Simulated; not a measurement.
# Cd2S: a trial structure relaxed, part 3 of 3

Aim: relax Cd2S from this start, anti-rutile type (P4_2/mnm, No. 136), and see where it ends.

DFT r2SCAN, scalar-relativistic, plane waves, PAW. Earlier steps stand in the parts before.

## (4) Variant: mp_grid.shift [0.5, 0.5, 0.5], pseudopotentials.kind nc, pseudopotentials.accuracy standard, mixing.algorithm broyden, mixing.beta 0.5, mixing.ndim 4, ecutwfc left out

input.yaml reads:

```yaml
crystal:
  lattice:
    - [6.3829698481, 0.0, 0.0]
    - [0.0, 6.3829698481, 0.0]
    - [0.0, 0.0, 4.0089732245]
  atoms:
    - { symbol: Cd, position: [0.2946009794, 0.2946009794, 0.0] }
    - { symbol: Cd, position: [0.2053990206, 0.7946009794, 0.5] }
    - { symbol: Cd, position: [0.7053990206, 0.7053990206, 0.0] }
    - { symbol: Cd, position: [0.7946009794, 0.2053990206, 0.5] }
    - { symbol: S, position: [0.0, 0.0, 0.0] }
    - { symbol: S, position: [0.5, 0.5, 0.5] }
kpoints:
  mp_grid: { grid: [6, 6, 10], shift: [0.5, 0.5, 0.5] }
hamiltonian:
  xc: r2scan
  pseudopotentials: { kind: nc, accuracy: standard }
scf:
  occupations: { method: gaussian, width: 0.1 }
  mixing: { algorithm: broyden, beta: 0.5, ndim: 4 }
output:
  forces: true
  eigenvalues: true
  stress: true
```

The run is started by

```
dft run input.yaml --threads 1 --pin off --max-ram 2560MiB --backend cpu --events-out ev --progress --plain --runs-dir out
```

The program printed (excerpt; [...] marks lines left out):

```text
Warning: hamiltonian.xc reads the kinetic-energy density τ on the library's norm-conserving files, and those of Cd, S were made for PBE. This build holds files of Cd, S that were made for r²SCAN, which a deck under this functional can read where it names no table [...]
Warning: RAYON_NUM_THREADS=1 ignored (pool sized by the plan → 1); use --threads N
[...]
Pseudopotentials: kind: nc
Pseudopotential: Cd, nc, valence charge 20, recommended cutoff 1387.780699 eV (normal), Cd.nc.paw (PseudoDojo's, or run here from an input of PseudoDojo's; its table is named by hamiltonian.pseudopotentials.accuracy)
[...]
Fermi energy:    8.907225 eV
[...]
--- Forces (eV/Å), atoms counted from 1 ---
  atom   1  Cd     0.00709055     0.00709055     0.00000000
  atom   2  Cd    -0.00709055     0.00709055     0.00000000
  atom   3  Cd    -0.00709055    -0.00709055     0.00000000
  atom   4  Cd     0.00709055    -0.00709055     0.00000000
  atom   5  S      0.00000000     0.00000000     0.00000000
  atom   6  S      0.00000000    -0.00000000     0.00000000
[...]
--- Stress (GPa, compression-positive) ---
       -0.179484       0.000000       0.000000
        0.000000      -0.179484       0.000000
        0.000000       0.000000      -0.059400
  P = ⅓ Tr σ = -0.1395 GPa (-1.395 kbar)
--- Band table (eV; the first three rows and the last of 30) ---
[...]
```

Run time: 2.8 min. Hardware: 1 thread of Arm Neoverse V2, shared host; peak memory 2.1 GiB.

| run | ending | energy change | pressure (GPa) | gap (eV) | force (eV/Å) | cycles | time |
| --- | --- | --- | --- | --- | --- | --- | --- |
| step 3 | converged | - | 0.0 | 0.00 | 0.00 | - | 4.2 min |
| variant | converged | not comparable | -0.1 | 0.00 | 0.01 | 10 | 2.8 min |

After a change of potentials the difference of the totals has no physical meaning; pressure, gap, moments and forces, where computed, barely move.

## (5) Results

The summary covers parts 1 to 3. Changes of volume or cell count from the first structure of part 1.

Formation energies count from the elements, computed with the same settings in runs not shown here.

```
                          quantity                                                                      value
                              cell  a = 6.383 Å, b = 6.383 Å, c = 4.009 Å, α = 90.00°, β = 90.00°, γ = 90.00°
                       space group                                                         P4_2/mnm (No. 136)
                            volume                                                              27.22 Å³/atom
                   gap on the mesh                                                               none (metal)
formation energy from the elements                                                             +0.051 eV/atom
```

In words: The space group stayed P4_2/mnm, and from the first guess the volume went from 27.18 to 27.22 Å³/atom. The formation energy of +0.05 eV/atom is positive, so the elements lie lower than this structure; another structure of the compound can lie lower. Spin polarisation is off in the runs that give these values; a magnetic solution could lie lower.
